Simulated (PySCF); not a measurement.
# InC (quartet) at other levels of theory, part 3 of 3

PySCF 2.14.0; each run moves one setting of the base script, with the edits that it forces. Earlier steps stand in the parts before.

## 7. MP2

Run 5 changes frozen orbitals: 19 → none.

File input.py:

```python
from pyscf import gto, scf, mp

mol = gto.M(
    atom='In 0 0 0; C 0 0 1.89',
    basis='sto-3g',
    charge=0,
    spin=3,
    verbose=4,
)
mf = scf.UHF(mol)
mf.kernel()
mp.MP2(mf).kernel()
mf.dip_moment()
print('orbital energies (hartree):', [e[max(0, n-3):n+3].round(4) for e, n in zip(mf.mo_energy, mol.nelec)])
```

Started as:

```console
OMP_NUM_THREADS=1 python input.py
```

What it wrote:

```text
[... 36 set-up lines left out, the same as in an earlier log ...]
init E= -5704.64530095039
[... the frontier-level lines of each cycle are left out ...]

cycle= 1 E= -5719.94601339734  delta_E= -15.3  |g|= 0.355  |ddm|= 1.69
cycle= 2 E= -5720.03770117971  delta_E= -0.0917  |g|= 0.203  |ddm|= 0.998
cycle= 3 E= -5720.08583134864  delta_E= -0.0481  |g|= 0.0568  |ddm|= 0.457
cycle= 4 E= -5720.1005446683  delta_E= -0.0147  |g|= 0.0398  |ddm|= 0.269
cycle= 5 E= -5720.11105728993  delta_E= -0.0105  |g|= 0.0205  |ddm|= 0.315
cycle= 6 E= -5720.11297464844  delta_E= -0.00192  |g|= 0.00966  |ddm|= 0.135
cycle= 7 E= -5720.11339308275  delta_E= -0.000418  |g|= 0.00393  |ddm|= 0.122
cycle= 8 E= -5720.1134471473  delta_E= -5.41e-05  |g|= 0.000602  |ddm|= 0.0332
cycle= 9 E= -5720.11344871871  delta_E= -1.57e-06  |g|= 0.000107  |ddm|= 0.00574
cycle= 10 E= -5720.11344875253  delta_E= -3.38e-08  |g|= 1.67e-05  |ddm|= 0.000874
cycle= 11 E= -5720.11344875334  delta_E= -8.14e-10  |g|= 4.21e-06  |ddm|= 9.08e-05
Extra cycle  E= -5720.11344875338  delta_E= -3.27e-11  |g|= 2.02e-06  |ddm|= 1.17e-05
converged SCF energy = -5720.11344875338  <S^2> = 3.7575199  2S+1 = 4.0037582

******** <class 'pyscf.mp.ump2.UMP2'> ********
nocc = (np.int64(29), np.int64(26)), nmo = (32, 32)
E(UMP2) = -5720.14914969525  E_corr = -0.0357009418744984
E(SCS-UMP2) = -5720.15072533063  E_corr = -0.0372765772545794
E_corr(same-spin) = -0.00642063807094467
E_corr(oppo-spin) = -0.0292803038035537
Dipole moment(X, Y, Z, Debye):  0.00000,  0.00000,  0.13080
orbital energies (hartree): [array([-0.287 , -0.287 , -0.1488,  0.2532,  0.2532,  0.5679]), array([-0.5009, -0.4118, -0.149 ,  0.2049,  0.2049,  0.3281])]
```

It took 0.92 s on 1 thread of Arm Neoverse V1, shared host.

Outcome: E(SCF) = -5720.113449 Eh (no change), 11 cycles, E(MP2) − E(SCF) = -0.03570 Eh, ⟨S²⟩ = 3.758, μ = 0.13 D (of the SCF density).

## 8. Blyp (UKS)

Run 6 changes functional: none (Hartree–Fock) → blyp; SCF type: UHF → UKS; step after the SCF: mp2 → analyze.

File input.py:

```python
from pyscf import gto, dft

mol = gto.M(
    atom='In 0 0 0; C 0 0 1.89',
    basis='sto-3g',
    charge=0,
    spin=3,
    verbose=4,
)
mf = dft.UKS(mol, xc='blyp')
mf.kernel()
mf.analyze()
print('orbital energies (hartree):', [e[max(0, n-3):n+3].round(4) for e, n in zip(mf.mo_energy, mol.nelec)])
```

Started as:

```console
OMP_NUM_THREADS=1 python input.py
```

What it wrote:

```text
[... 37 set-up lines left out, the same as in an earlier log ...]
XC functionals = blyp
    A. D. Becke.,  Phys. Rev. A 38, 3098 (1988)
    C. Lee, W. Yang, and R. G. Parr.,  Phys. Rev. B 37, 785 (1988)
    B. Miehlich, A. Savin, H. Stoll, and H. Preuss.,  Chem. Phys. Lett. 157, 200 (1989)
[... 11 set-up lines left out, the same as in an earlier log ...]
init E= -5707.56843569659
[... the frontier-level lines of each cycle are left out ...]

cycle= 1 E= -5721.97164824057  delta_E= -14.4  |g|= 0.395  |ddm|= 1.73

cycle= 2 E= -5717.86531877782  delta_E= 4.11  |g|= 1.97  |ddm|= 3.04
cycle= 3 E= -5722.12161221717  delta_E= -4.26  |g|= 0.0812  |ddm|= 2.57
cycle= 4 E= -5722.11583564953  delta_E= 0.00578  |g|= 0.12  |ddm|= 0.446
cycle= 5 E= -5722.12922591284  delta_E= -0.0134  |g|= 0.0287  |ddm|= 0.191
cycle= 6 E= -5722.12986027669  delta_E= -0.000634  |g|= 0.0109  |ddm|= 0.03
cycle= 7 E= -5722.12996032558  delta_E= -0.0001  |g|= 0.00259  |ddm|= 0.014
cycle= 8 E= -5722.12996655886  delta_E= -6.23e-06  |g|= 0.000112  |ddm|= 0.00465
cycle= 9 E= -5722.12996657066  delta_E= -1.18e-08  |g|= 1.38e-05  |ddm|= 0.000231
cycle= 10 E= -5722.12996657085  delta_E= -1.95e-10  |g|= 2.47e-06  |ddm|= 3.12e-05
Extra cycle  E= -5722.12996657076  delta_E= 9.37e-11  |g|= 1.06e-05  |ddm|= 2.16e-05
converged SCF energy = -5722.12996657076  <S^2> = 3.7549421  2S+1 = 4.0024703
**** SCF Summaries ****
Total Energy =                       -5722.129966570757460
Nuclear Repulsion Energy =              82.316455032000022
One-electron Energy =                -8080.618931012655594
Two-electron Energy =                 2276.172509409897884
Two-electron Coulomb Energy =         2437.895448073922125
DFT Exchange-Correlation Energy =     -161.722938664024412
**** MO energy ****
                             alpha | beta                alpha | beta
MO #1   energy= -974.204006587741  | -974.203563865967  occ= 1 | 1
MO #2   energy= -140.775469436211  | -140.774286302307  occ= 1 | 1
MO #3   energy= -133.82320283935   | -133.821689793727  occ= 1 | 1
MO #4   energy= -133.819654862633  | -133.818744022814  occ= 1 | 1
MO #5   energy= -133.819654862633  | -133.818744022814  occ= 1 | 1
MO #6   energy= -25.3101070338759  | -25.3089288126544  occ= 1 | 1
MO #7   energy= -22.7449777806865  | -22.7432831220815  occ= 1 | 1
MO #8   energy= -22.7385089492829  | -22.7373967553444  occ= 1 | 1
MO #9   energy= -22.7385089492828  | -22.7373967553444  occ= 1 | 1
MO #10  energy= -15.2125999962471  | -15.2108356618324  occ= 1 | 1
MO #11  energy= -15.2099432532225  | -15.2081494778616  occ= 1 | 1
MO #12  energy= -15.2099432532225  | -15.2081494778615  occ= 1 | 1
MO #13  energy= -15.2060069784406  | -15.2048367576648  occ= 1 | 1
MO #14  energy= -15.2060065380728  | -15.2048363301744  occ= 1 | 1
MO #15  energy= -9.5858397371232   | -9.56507756675876  occ= 1 | 1
MO #16  energy= -3.38751727248702  | -3.38200188328631  occ= 1 | 1
MO #17  energy= -2.36898765912601  | -2.36181041735025  occ= 1 | 1
MO #18  energy= -2.35865299567124  | -2.35391216858623  occ= 1 | 1
MO #19  energy= -2.35865299567121  | -2.35391216858621  occ= 1 | 1
MO #20  energy= -0.462002301064223 | -0.384783718332916 occ= 1 | 1
MO #21  energy= -0.217609623797437 | -0.197062879911057 occ= 1 | 1
MO #22  energy= -0.194663316769243 | -0.181802446403966 occ= 1 | 1
MO #23  energy= -0.194663316769235 | -0.181802446403958 occ= 1 | 1
MO #24  energy= -0.173469912841687 | -0.169242981601758 occ= 1 | 1
MO #25  energy= -0.17346948900623  | -0.169242874611712 occ= 1 | 1
MO #26  energy= -0.151161867652221 | -0.0974264637113804 occ= 1 | 1
MO #27  energy= -0.0807777459438681 | -0.0141297493819561 occ= 1 | 0
MO #28  energy= -0.0807777459438599 | -0.0141297493819466 occ= 1 | 0
MO #29  energy= -0.0341023278059082 | 0.0323507739282244 occ= 1 | 0
MO #30  energy= 0.0812252939081347 | 0.140871775287497  occ= 0 | 0
MO #31  energy= 0.0812252939081489 | 0.140871775287517  occ= 0 | 0
MO #32  energy= 0.329435783238932  | 0.378228552364784  occ= 0 | 0

To work with the spin densities directly, `use mulliken_meta_spin()` only printing them here.

 ** Mulliken spin pop alpha/beta on meta-lowdin orthogonal AOs **
 ** Mulliken Spin Density (per AO)  **
spin_pop of  0 In 1s        0.00000
spin_pop of  0 In 2s       -0.00000
spin_pop of  0 In 3s       -0.00000
spin_pop of  0 In 4s        0.00005
spin_pop of  0 In 5s        0.02859
spin_pop of  0 In 2px       0.00000
spin_pop of  0 In 2py       0.00000
spin_pop of  0 In 2pz       0.00000
spin_pop of  0 In 3px       0.00000
spin_pop of  0 In 3py       0.00000
spin_pop of  0 In 3pz       0.00001
spin_pop of  0 In 4px       0.00053
spin_pop of  0 In 4py       0.00053
spin_pop of  0 In 4pz       0.00075
spin_pop of  0 In 5px       0.30330
spin_pop of  0 In 5py       0.30330
spin_pop of  0 In 5pz       0.29722
spin_pop of  0 In 3dxy     -0.00000
spin_pop of  0 In 3dyz      0.00002
spin_pop of  0 In 3dz^2     0.00002
spin_pop of  0 In 3dxz      0.00002
spin_pop of  0 In 3dx2-y2    0.00000
spin_pop of  0 In 4dxy      0.00000
spin_pop of  0 In 4dyz      0.03193
spin_pop of  0 In 4dz^2     0.03095
spin_pop of  0 In 4dxz      0.03193
spin_pop of  0 In 4dx2-y2   -0.00000
spin_pop of  1 C 1s       -0.00000
spin_pop of  1 C 2s        0.08269
spin_pop of  1 C 2px       0.66422
spin_pop of  1 C 2py       0.66422
spin_pop of  1 C 2pz       0.55973
 ** Mulliken Spin Density (per atom)  **
spin density of  0 In =      1.02915
spin density of  1 C =      1.97085
 ** Mulliken pop alpha/beta on meta-lowdin orthogonal AOs **
 ** Mulliken pop       alpha | beta **
pop of  0 In 1s        1.00000 | 1.00000
pop of  0 In 2s        1.00000 | 1.00000
pop of  0 In 3s        0.99998 | 0.99998
pop of  0 In 4s        0.99999 | 0.99994
pop of  0 In 5s        0.91163 | 0.88304
pop of  0 In 2px       1.00000 | 1.00000
pop of  0 In 2py       1.00000 | 1.00000
pop of  0 In 2pz       1.00000 | 1.00000
pop of  0 In 3px       0.99998 | 0.99998
pop of  0 In 3py       0.99998 | 0.99998
pop of  0 In 3pz       0.99998 | 0.99997
pop of  0 In 4px       0.99907 | 0.99854
pop of  0 In 4py       0.99907 | 0.99854
pop of  0 In 4pz       0.99979 | 0.99904
pop of  0 In 5px       0.30844 | 0.00515
pop of  0 In 5py       0.30844 | 0.00515
pop of  0 In 5pz       0.52114 | 0.22392
pop of  0 In 3dxy      1.00000 | 1.00000
pop of  0 In 3dyz      0.99999 | 0.99997
pop of  0 In 3dz^2     0.99992 | 0.99990
pop of  0 In 3dxz      0.99999 | 0.99997
pop of  0 In 3dx2-y2    1.00000 | 1.00000
pop of  0 In 4dxy      1.00000 | 1.00000
pop of  0 In 4dyz      0.98968 | 0.95774
pop of  0 In 4dz^2     0.93430 | 0.90335
pop of  0 In 4dxz      0.98968 | 0.95774
pop of  0 In 4dx2-y2    1.00000 | 1.00000
pop of  1 C 1s        0.99991 | 0.99991
pop of  1 C 2s        0.87600 | 0.79331
pop of  1 C 2px       0.70283 | 0.03862
pop of  1 C 2py       0.70283 | 0.03862
pop of  1 C 2pz       0.75737 | 0.19764
In total            29.00000 | 26.00000
 ** Mulliken atomic charges   ( Nelec_alpha | Nelec_beta ) **
charge of  0In =      0.10702  (    24.96107     23.93191 )
charge of  1C =     -0.10702  (     4.03893      2.06809 )
Dipole moment(X, Y, Z, Debye): -0.00000, -0.00000, -0.66470
orbital energies (hartree): [array([-0.0808, -0.0808, -0.0341,  0.0812,  0.0812,  0.3294]), array([-0.1692, -0.1692, -0.0974, -0.0141, -0.0141,  0.0324])]
```

Run time: 2.8 s. Hardware: 1 thread of Arm Neoverse V1, shared host.

This run: E(SCF) = -5722.129967 Eh, 10 cycles, ⟨S²⟩ = 3.755, μ = 0.66 D (reversed against the base).

## 9. Comparison

This closing draws on all 3 parts.

| run | E(SCF) (hartree) | from base (eV) | cycles | gap, α spin (eV) | SCF dipole (D) | after the SCF |
| --- | --- | --- | --- | --- | --- | --- |
| base | -5720.113449 | 0 | 11 | 10.94 | 0.13 | MP2 correlation -0.936 eV, core frozen |
| gradient | -5720.113449 | 0.0000 | 11 | 10.94 | 0.13 | n/a |
| o3lyp (UKS) | -5723.778071 | not comparable | 10 | 4.25 | 0.64 | n/a |
| stability test | -5720.113449 | 0.0000 | 11 | 10.94 | 0.13 | stable |
| NEVPT2 (ROHF) | -5720.111360 | +0.0568 | 14 | n/a | 0.18 | NEVPT2 correlation -1.660 eV (from the SCF energy, the CASSCF gain included) |
| MP2 | -5720.113449 | 0.0000 | 11 | 10.94 | 0.13 | MP2 correlation -0.971 eV |
| blyp (UKS) | -5722.129967 | not comparable | 10 | 3.14 | 0.66 | n/a |

Wall time on 1 thread of Arm Neoverse V1, shared host, start-up included: base 1.1 s; gradient 1.7 s; o3lyp (UKS) 2.8 s; stability test 1.1 s; NEVPT2 (ROHF) 4.9 s; MP2 0.92 s; blyp (UKS) 2.8 s.

What this shows: The α-spin gap between the frontier levels is 3.1 eV with blyp (0 % exact exchange) and 4.2 eV with o3lyp (12 %). A lower total energy from another functional means nothing by itself. The dearest run is “NEVPT2 (ROHF)”, at 4.9 s against 1.1 s.
